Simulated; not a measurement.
# ZrGaSiSe2: a trial structure relaxed, part 2 of 3

Where does this trial cell of ZrGaSiSe2 go when cell and atoms are let free?

DFT PBE+D3(BJ), scalar-relativistic, plane waves, PAW. Earlier steps stand in the parts before.

## Step 3: Rough relaxation on the coarse mesh

The input, input.yaml:

```yaml
crystal:
  lattice:
    - [4.02417636, 0.0, 0.0]
    - [-2.01208866, 3.48503885, 0.0]
    - [0.0, 0.0, 21.0]
  atoms:
    - { symbol: Zr, position: [0.0, 0.0, 0.41125] }
    - { symbol: Ga, position: [0.0, 0.0, 0.65873993] }
    - { symbol: Si, position: [0.66666667, 0.33333333, 0.65873993] }
    - { symbol: Se, position: [0.66666667, 0.33333333, 0.48123993] }
    - { symbol: Se, position: [0.33333333, 0.66666667, 0.34126007] }
  periodic: [true, true, false]
basis:
  ecutwfc: 420
kpoints:
  mp_grid: { grid: [6, 6, 1] }
hamiltonian:
  xc: pbe
  dispersion: d3bj
scf:
  occupations: { method: gaussian, width: 0.1 }
  lower_state_search: "off"
output:
  forces: true
  stress: true
  eigenvalues: true
relax:
  adjacent_minimum: "off"
  f_tol: 0.04
  max_steps: 70
  cell: { stress_2d_tol: 0.16 }
```

Launch:

```bash
dft run input.yaml --threads 1 --pin off --max-ram 2560MiB --backend cpu --events-out ev --progress --plain --runs-dir out
```

The log of the run:

```text
Warning: crystal.periodic: the lattice vector that does not repeat stood 0.000° off the slab's normal, 21.000 Å along it as the deck builds it. The run solves the slab on a vector along the normal, 37.134 Å long, with every atom where it was (on the deck's vector they left 14.33 Å outside them, and the widest stretch free of ions among them is 3.73 Å). A fractional position that the run reports is one of the run's cell, which starts as this one, and not of the deck's: it goes into a deck with that cell's vectors. The slab on that cell runs as it stands in a deck that lists each atom with its symbol and moment, types crystal.periodic and leaves out crystal.checkpoint, crystal.saddle_side, crystal.structure_sha256, crystal.space_group, crystal.setting, crystal.reduce_to_primitive, crystal.supercell, crystal.defects and each atom's wyckoff. Where those keys changed the vectors of the plane, lay the indices of each lattice_plane and lattice_line anew on these rows. Along the normal they count this vector already. An outside_sphere can name other atoms there (type this run's as sites). In the order of the run's atom list the slab is: crystal.lattice: [[4.02417636, 0.0, 0.0], [-2.01208866, 3.48503885, 0.0], [0.0, -0.0, 37.13415412]]; position: [0.0, 0.0, 0.23256891680073635]; position: [0.0, 0.0, 0.3725287099659401]; position: [0.6666666699999999, 0.33333333, 0.3725287099659401]; position: [0.6666666699999999, 0.33333333, 0.27214942064768916]; position: [0.33333332999999987, 0.66666667, 0.1929884129537835];
Warning: the atoms were moved onto the symmetric positions of the space group found under crystal.symmetry.tolerance 1.0e-5 (fractional; no operation is sought that the atoms, as they stand in a round, miss by more than twice it, and no atom is moved by as much as it), and the run uses the moved positions. Before a round's move an operation carried an atom to 4.83e-8 Å from where it should land, the largest such distance. Atom 2 (counting from 0) moved farthest, by 2.32e-8 Å; the longest move in fractions of the cell, of whichever atom, is 4.7e-4 of the tolerance, in 1 round. To run the atoms as typed, lower crystal.symmetry.tolerance until the operations that they miss are no longer found, or set crystal.symmetry.detect: false (a key that needs symmetry detection or time reversal refuses this as the deck is read). The cell that the run holds for the slab and the positions used, fractions of it, in the order of the run's atom list, to be typed as slab_cell_height_set says: crystal.lattice: [[4.024176298183813, 2.771281291289197e-7, 0.0], [-2.0120883890919066, 3.4850387649703407, 0.0], [0.0, 0.0, 37.13415412]]; position: [2.9605947316444336e-17, -7.401486823941205e-17, 0.23256891680073635]; position: [2.9605947316444336e-17, -7.401486823941205e-17, 0.3725287099659401]; position: [0.6666666666666666, 0.3333333333333333, 0.3725287099659401]; position: [0.6666666666666666, 0.3333333333333333, 0.27214942064768916]; position: [0.33333333333333337, 0.6666666666666666, 0.1929884129537835]; The lattice was moved too: crystal.lattice misses the space group found at crystal.symmetry.tolerance 1.0e-5 in a digit that the deck types, which is why this is a warning: making the lattice exact moves one of its numbers by a whole unit of that number's last typed decimal, or more. The operation that it misses by the most changes a squared length by the fraction 2.75e-7. The run uses the lattice that is a stretch of the typed one, with no rotation, onto the one that keeps every operation to a double's rounding (on a very oblique basis the stretch itself rounds by more); the deck's lattice vector that moved farthest moved by 2.84e-7 Å. To run the lattice as typed, set crystal.symmetry.tolerance under 8.45e-8, the least fraction by which an operation that the lattice misses changes a squared length (the same key also sets how far an atom may lie from its image, so lowering it can lose operations that the atoms keep only within it), or set crystal.symmetry.detect: false, as for the atoms. crystal.lattice made exact, in Å and degrees: [[4.024176298183813, 2.771281291289197e-7, 0.0], [-2.0120883890919066, 3.4850387649703407, 0.0], [0.0, 0.0, 37.13415412]]. It is of the cell that the run set for the slab: pasted over the deck's crystal.lattice together with the atoms' positions on it (this notice's atoms.positions_frac where the atoms moved, else slab_cell_height_set's deck.positions_frac) it runs the same cell (given as lengths and angles, that cell in the form's own orientation, a rigid turn of the misfit's size from the one run here, for which a checkpoint.post_process_only pass over this run's state can be refused: where this run relaxes nothing, give such a pass this deck's own crystal.lattice, as typed; behind a relaxation, as crystal.lattice, the state's own cell, identity.cell in its checkpoint.json), and a matrix so pasted ends this notice, except on a very skew basis of the lattice, where the rounding of the pasted numbers themselves can read as a misfit: the cell is then moved again, and that move is told again. The lattice as run is in this notice's lattice.as_run_ang field (Run.prep()["deck_notices"] in Python, the deck_notice line of an events file, deck_notices of dft run --dry-run=json, or deck_notices in record.json in the deck's checkpoint.write directory).
Warning: RAYON_NUM_THREADS=1 ignored (pool sized by the plan → 1); use --threads N
crystal.periodic: the lattice vector that does not repeat stood 0.000° off the slab's normal, 21.000 Å along it as the deck builds it. The run solves the slab on a vector along the normal, 37.134 Å long, with every atom where it was (on the deck's vector they left 14.33 Å outside them, and the widest stretch free of ions among them is 3.73 Å). A fractional position that the run reports is one of the run's cell, which starts as this one, and not of the deck's: it goes into a deck with that cell's vectors. The slab on that cell runs as it stands in a deck that lists each atom with its symbol and moment, types crystal.periodic and leaves out crystal.checkpoint, crystal.saddle_side, crystal.structure_sha256, crystal.space_group, crystal.setting, crystal.reduce_to_primitive, crystal.supercell, crystal.defects and each atom's wyckoff. Where those keys changed the vectors of the plane, lay the indices of each lattice_plane and lattice_line anew on these rows. Along the normal they count this vector already. An outside_sphere can name other atoms there (type this run's as sites). In the order of the run's atom list the slab is: crystal.lattice: [[4.02417636, 0.0, 0.0], [-2.01208866, 3.48503885, 0.0], [0.0, -0.0, 37.13415412]]; position: [0.0, 0.0, 0.23256891680073635]; position: [0.0, 0.0, 0.3725287099659401]; position: [0.6666666699999999, 0.33333333, 0.3725287099659401]; position: [0.6666666699999999, 0.33333333, 0.27214942064768916]; position: [0.33333332999999987, 0.66666667, 0.1929884129537835];
Engine: dft, x86_64-unknown-linux-gnu
Pseudopotentials: kind: paw
Pseudopotential: Zr, paw, valence charge 12, recommended cutoff 420 eV (normal), Zr.paw
Pseudopotential: Ga, paw, valence charge 13, recommended cutoff 420 eV (normal), Ga.paw
Pseudopotential: Si, paw, valence charge 4, recommended cutoff 420 eV (normal), Si.paw
Pseudopotential: Se, paw, valence charge 16, recommended cutoff 420 eV (normal), Se.paw
Functional definition: PBE
  parameter kappa = 0.804
  parameter beta = 0.06672455060314922
  exchange = pbe_x(kappa = kappa, mu = beta*pi^2/3)
  correlation = pbe_c(beta = beta)
Crystal: 5 atoms, lattice volume = 520.785 Å³
Basis set: ecut = 420 eV, 10253 PW (Γ), exchange–correlation on 54×54×500 points (8 copies of the dense FFT grid, shifted against one another)
Bands: 37, of which v1, the nominal top of the filled ones, is band 31 counted from 1 (30 counted from 0)
Symmetry: 6 space group operations
Space group: P3m1 (ITA 156), of the structure as read, at distance tolerance 8.0e-5 Å
k-points: 7 of 36 (time reversal used)
Non-local potential: Zr, projectors of the file, l = 0: 3, l = 1: 2, l = 2: 2, l = 3: 2
Non-local potential: Ga, projectors of the file, l = 0: 2, l = 1: 2, l = 2: 3, l = 3: 1
Non-local potential: Si, projectors of the file, l = 0: 2, l = 1: 2, l = 2: 2
Non-local potential: Se, projectors of the file, l = 0: 2, l = 1: 2, l = 2: 3, l = 3: 1
PAW form: soft (Blöchl's): semilocal exchange-correlation on the pseudo side does not see the compensation charge
PAW one-centre angular grid: Zr, 590 points (default); XC on 64 Gauss nodes
PAW one-centre angular grid: Ga, 590 points (default); XC on 64 Gauss nodes
PAW one-centre angular grid: Si, 110 points (default); XC on 64 Gauss nodes
PAW one-centre angular grid: Se, 590 points (default); XC on 64 Gauss nodes
Initial density: superposition of atomic densities (neutral atoms: chi_scale 0, normalization atom), corrected by the library's trained network
Initial wavefunctions: pseudopotential atomic-orbital guess
Functional: x = pbe(κ = 0.804, μ = 0.2195149727645171), c = pbe(β = 0.06672455060314922)
SCF iter   1: F=—  HF=-19544.474011 eV  |F-HF|=—  |Δ(HF+E_count)|=         —  Δρ=1.68e-3  dr2=8.46e-2  ethr=1.77e-3  ⟨swp⟩=11.7  Hψ=1480  notcnv=0
preconditioner: auto → LDOS  [insulator: Δε(μ)=0.178 eV  Ē_g=9.808 eV  σ=0.100 eV  W_gap=0.62  n_scr=64 (ndim 8)  ℏωp=9.3 eV  f_vac=0.715  D(μ)=1.09/eV (n_scr^D=6)  ε∞_Penn≈1.9  β→1.0]
SCF iter   2: F=—  HF=-19544.470592 eV  |F-HF|=—  |Δ(HF+E_count)|=   3.42e-3  Δρ=1.11e-3  dr2=2.63e-2  ethr=1.39e-4  ⟨swp⟩=3.0  Hψ=457  notcnv=0  defer=6
SCF iter   3: F=—  HF=-19544.467418 eV  |F-HF|=—  |Δ(HF+E_count)|=   3.17e-3  Δρ=4.89e-4  dr2=8.80e-3  ethr=4.31e-5  ⟨swp⟩=2.7  Hψ=417  notcnv=0  defer=6
SCF iter   4: F=—  HF=-19544.466797 eV  |F-HF|=—  |Δ(HF+E_count)|=   6.22e-4  Δρ=1.69e-4  dr2=1.06e-3  ethr=1.44e-5  ⟨swp⟩=2.3  Hψ=307  notcnv=0  defer=6
SCF iter   5: F=—  HF=-19544.466753 eV  |F-HF|=—  |Δ(HF+E_count)|=   4.42e-5  Δρ=4.25e-5  dr2=7.91e-5  ethr=1.73e-6  ⟨swp⟩=2.1  Hψ=325  notcnv=0  defer=6
SCF iter   6: F=—  HF=-19544.466749 eV  |F-HF|=—  |Δ(HF+E_count)|=   3.16e-6  Δρ=1.22e-5  dr2=9.36e-7  ethr=1.30e-7  ⟨swp⟩=2.4  Hψ=391  notcnv=0  defer=4
SCF iter   7: F=—  HF=-19544.466751 eV  |F-HF|=—  |Δ(HF+E_count)|=   1.59e-6  Δρ=5.05e-6  dr2=1.55e-7  ethr=1.64e-10  ⟨swp⟩=15.9  Hψ=1608  notcnv=0
iter 8 did not close the SCF: its close was put off until two iterations running show no level that it waits for move by more than its bar (scf_convergence_deferred on its scf_iter line)
SCF iter   8: F=-19544.466751 eV  HF=-19544.466751 eV  |F-HF|=1.32e-8  |Δ(HF+E_count)|=   3.09e-7  Δρ=2.46e-6  dr2=2.84e-8  ethr=1.64e-10  ⟨swp⟩=6.1  Hψ=1073  notcnv=0
SCF iter   9: F=-19544.466751 eV  HF=-19544.466751 eV  |F-HF|=1.78e-8  |Δ(HF+E_count)|=   2.36e-8  Δρ=7.41e-7  dr2=3.87e-9  ethr=4.66e-11  ⟨swp⟩=3.1  Hψ=936  notcnv=0
SCF 1 converged in 9 iterations: F = -19544.466751 eV  dr2 = 3.87e-9
relax step   1: F+E_penalty+E_count = -19544.46675129 eV  Δ(F+E_penalty+E_count) = +0.000e0 eV  max|allowed force component| = 2.155e-1 eV/Å  Δτ_max = 0.0000 Å  P = -2.779 N/m  Ω = 520.785 Å³  fix = [c, alpha, beta]  reactions: c +0.000 N/m  (9 SCF iters, dr2 threshold 1.00e-7 eV, accepted)
[... from here on, the SCF cycles and remarks between the steps are left out ...]
relax step   2: F+E_penalty+E_count = -19544.59081252 eV  Δ(F+E_penalty+E_count) = -1.241e-1 eV  max|allowed force component| = 2.533e-1 eV/Å  Δτ_max = 0.1973 Å  P = -1.367 N/m  Ω = 507.832 Å³  energy of the carried Pulay correction = +3.976e-4 eV  fix = [c, alpha, beta]  reactions: c -0.000 N/m  (8 SCF iters, dr2 threshold 5.00e-7 eV, accepted)
relax step   3: F+E_penalty+E_count = -19544.66723679 eV  Δ(F+E_penalty+E_count) = -7.642e-2 eV  max|allowed force component| = 2.055e-1 eV/Å  Δτ_max = 0.1949 Å  P = +0.181 N/m  Ω = 500.715 Å³  energy of the carried Pulay correction = +6.203e-4 eV  fix = [c, alpha, beta]  reactions: c +0.000 N/m  (8 SCF iters, dr2 threshold 5.00e-7 eV, accepted)
relax step   4: F+E_penalty+E_count = -19544.69783339 eV  Δ(F+E_penalty+E_count) = -3.060e-2 eV  max|allowed force component| = 2.511e-1 eV/Å  Δτ_max = 0.1958 Å  P = +1.017 N/m  Ω = 497.537 Å³  energy of the carried Pulay correction = +7.208e-4 eV  fix = [c, alpha, beta]  reactions: c +0.000 N/m  (7 SCF iters, dr2 threshold 5.00e-7 eV, accepted)
relax step   5: F+E_penalty+E_count = -19544.72298451 eV  Δ(F+E_penalty+E_count) = -2.515e-2 eV  max|allowed force component| = 2.040e-1 eV/Å  Δτ_max = 0.1968 Å  P = +0.775 N/m  Ω = 495.530 Å³  energy of the carried Pulay correction = +7.846e-4 eV  fix = [c, alpha, beta]  reactions: c +0.000 N/m  (9 SCF iters, dr2 threshold 5.00e-7 eV, accepted)
relax step   6: F+E_penalty+E_count = -19544.71262000 eV  Δ(F+E_penalty+E_count) = +1.036e-2 eV  max|allowed force component| = 1.736e-1 eV/Å  Δτ_max = 0.1959 Å  P = -1.035 N/m  Ω = 499.495 Å³  energy of the carried Pulay correction = +6.588e-4 eV  fix = [c, alpha, beta]  (10 SCF iters, dr2 threshold 5.00e-7 eV, rejected (line search))
relax step   7: F+E_penalty+E_count = -19544.73414676 eV  Δ(F+E_penalty+E_count) = -1.116e-2 eV  max|allowed force component| = 4.199e-2 eV/Å  Δτ_max = 0.0498 Å  P = +0.162 N/m  Ω = 498.246 Å³  energy of the carried Pulay correction = +6.983e-4 eV  fix = [c, alpha, beta]  reactions: c +0.000 N/m  (12 SCF iters, accepted)
relax step   8: F+E_penalty+E_count = -19544.73213073 eV  Δ(F+E_penalty+E_count) = +2.016e-3 eV  max|allowed force component| = 1.250e-1 eV/Å  Δτ_max = 0.0447 Å  P = +0.537 N/m  Ω = 498.961 Å³  energy of the carried Pulay correction = +6.757e-4 eV  fix = [c, alpha, beta]  (7 SCF iters, dr2 threshold 1.10e-7 eV, rejected (line search))
relax step   9: F+E_penalty+E_count = -19544.73493885 eV  Δ(F+E_penalty+E_count) = -7.921e-4 eV  max|allowed force component| = 1.023e-2 eV/Å  Δτ_max = 0.0209 Å  P = +0.041 N/m  Ω = 500.021 Å³  energy of the carried Pulay correction = +6.422e-4 eV  fix = [c, alpha, beta]  reactions: c +0.000 N/m  (10 SCF iters, accepted)
relax step  10: F+E_penalty+E_count = -19544.73439120 eV  Δ(F+E_penalty+E_count) = +5.477e-4 eV  max|allowed force component| = 1.012e-2 eV/Å  Δτ_max = 0.0000 Å  P = +0.038 N/m  Ω = 500.021 Å³  fix = [c, alpha, beta]  reactions: c +0.000 N/m  stress off target by 3.81e-2 N/m on what of the cell is left free  SCF on the basis re-selected at this cell (its energy is not comparable with the rows above)  (6 SCF iters)
basis re-selected at this cell: Δ(F+E_penalty+E_count) = +5.477e-4 eV, ΔP = -0.003 N/m vs the last step (what re-selecting the basis moved, of the pressure what is left beyond the Pulay correction that the steps carried, after the strain that the cell walked since its last selection, with what the two solves' SCF thresholds leave and, on support functions, any second-order correction that the steps lacked; it is no measure of the basis error at this ecutwfc). This SCF's stress stands 3.81e-2 N/m from its target on what of the cell is left free (relax.cell.stress_2d_tol is 1.60e-1 N/m) and its largest allowed force component is 1.01e-2 eV/Å (relax.f_tol is 4.00e-2 eV/Å): within both
SCF converged after 6 iterations
Free energy (F): -19544.734391 eV
Harris-Foulkes:  -19544.734391 eV  (|F-HF|=1.35e-10)
Internal energy: -19544.721043 eV  (E = F + TS)
E sigma→0 (E₀):  -19544.727717 eV
Entropy (-TS):   -0.013348 eV (-2.670 meV/atom)
Fermi energy:    -4.683393 eV
--- Per-component energies (eV) ---
  E_band       = -1774.463125
  E_kinetic    = 724.463070
  E_local      = -174182.783387  (includes V_loc(G=0)·N_el)
  E_nonlocal   = -664.864909
  E_hartree    = 86444.511547
  E_xc         = -494.852298
  E_vxc        = -492.334134  (∫ρ·V_xc dr)
  E_paw        = -9273.375192  (= ΣΔE_a)
  E_vpaw       = -47.965765  (= ΣTr[D̂ρ^β])
  E_aug_tail   = -0.001249  (compensation charges beyond the density's cutoff)
  E_ewald      = 77903.520855
  E_disp       = -1.339480  (pairwise vdW)
  E_smearing   = -0.013348  (= −TS)
  E_closure    = 0.000000  (closes the sum)
  Σ components = -19544.734391   (vs F -19544.734391, Δ=0.00e0)
--- Forces (eV/Å), atoms counted from 1 ---
  atom   1  Zr    -0.00000000    -0.00000000    -0.00011184
  atom   2  Ga     0.00000000     0.00000000    -0.00087230
  atom   3  Si    -0.00000000    -0.00000000     0.00208292
  atom   4  Se     0.00000000     0.00000000    -0.01011564
  atom   5  Se    -0.00000000    -0.00000000     0.00901637
  max |Σ_I F_I| component: 4.85e-7 eV/Å
--- 2D stress c σ (N/m, compression-positive) ---
        0.038080       0.000000      -0.000000
        0.000000       0.038080       0.000000
       -0.000000       0.000000       0.000000
  P = ½ c Tr σ = 0.0381 N/m
--- Band table (eV; the first three rows and the last of 7) ---
  k-point 0: bands = ["-54.7284", "-52.7658", "-52.7493", "-52.7493", "-52.6926", "-52.6926", "-52.0335", "-52.0335", "-52.0276", "-52.0269", "-52.0269", "-32.7348", "-32.6883", "-32.6883", "-19.3502", "-19.2441", "-19.2441", "-19.1946", "-19.1946", "-18.6227", "-17.4522", "-14.5418", "-9.8787", "-8.1175", "-8.1175", "-7.4964", "-5.9319", "-5.9319", "-4.8818", "-4.3041", "-4.3041", "-4.1515", "-4.1515", "-3.7474", "-1.9169", "-1.1359", "-1.1359"]
[... 3 lines left out ...]
  ° read free of the cell's end (the report's vacuum.weakly_bound_levels)
--- Relaxed structure (9 steps of the walk, 7 accepted, 1 SCFs on fresh bases) ---
  F+E_penalty+E_count = -19544.73439120 eV   max|allowed force component| = 1.012e-2 eV/Å   (the final SCF, on the basis selected at the relaxed cell)
  cell:  # Å, volume = 500.0210 Å³
    - [3.943138459602782, 2.715473933635241e-7, 4.649473848044139e-129]
    - [-1.9715694649683317, 3.4148579408817525, -7.214169043338723e-129]
    - [4.29042566962168e-128, -5.209838989080565e-128, 37.13415412]
  atoms:
    - { symbol: Zr, position: [2.960594731644434e-17, -7.401486823941204e-17, 0.24174570323326286] }
    - { symbol: Ga, position: [2.960594731644433e-17, -7.401486823941208e-17, 0.36253750173356186] }
    - { symbol: Si, position: [0.6666666666666666, 0.33333333333333326, 0.3526822305134255] }
    - { symbol: Se, position: [0.6666666666666666, 0.33333333333333326, 0.2839679744522492] }
    - { symbol: Se, position: [0.33333333333333337, 0.6666666666666666, 0.20183076040158981] }
```

It took 5.6 min on 1 thread of Intel Xeon at 2.50GHz (Skylake/Cascade Lake), shared host; peak memory 0.69 GiB.

Step by step:

```
step  energy from step 1 (eV/cell)  largest force component (eV/Å)  area (Å²)
   1                        0.0000                          0.2155     14.024
   2                       -0.1241                          0.2533     13.676
   3                       -0.2005                          0.2055     13.484
   4                       -0.2311                          0.2511     13.398
   5                       -0.2562                          0.2040     13.344
   6                       -0.2459                          0.1736     13.451
   7                       -0.2674                          0.0420     13.417
   8                       -0.2654                          0.1250     13.437
   9                       -0.2682                          0.0102     13.465
  10                       -0.2676                          0.0101     13.465
```

Step 1 is the start. The plane-wave basis is chosen anew at step 10, where the geometry repeats and the energy can jump. Not accepted: steps 6, 8. The program itself set the box along c to 37.1 Å, to cut off the images.

```
                                               before          after
                                 a (Å)          4.024          3.943
                                 b (Å)          4.024          3.943
                                 γ (°)          120.0          120.0
                        area (Å²/atom)           2.80           2.69
thickness between outermost nuclei (Å)           6.67           5.97
                 shortest distance (Å)          2.323          2.306
                           layer group  p3m1 (No. 69)  p3m1 (No. 69)
```

(Part 2 of 3 ends here.)
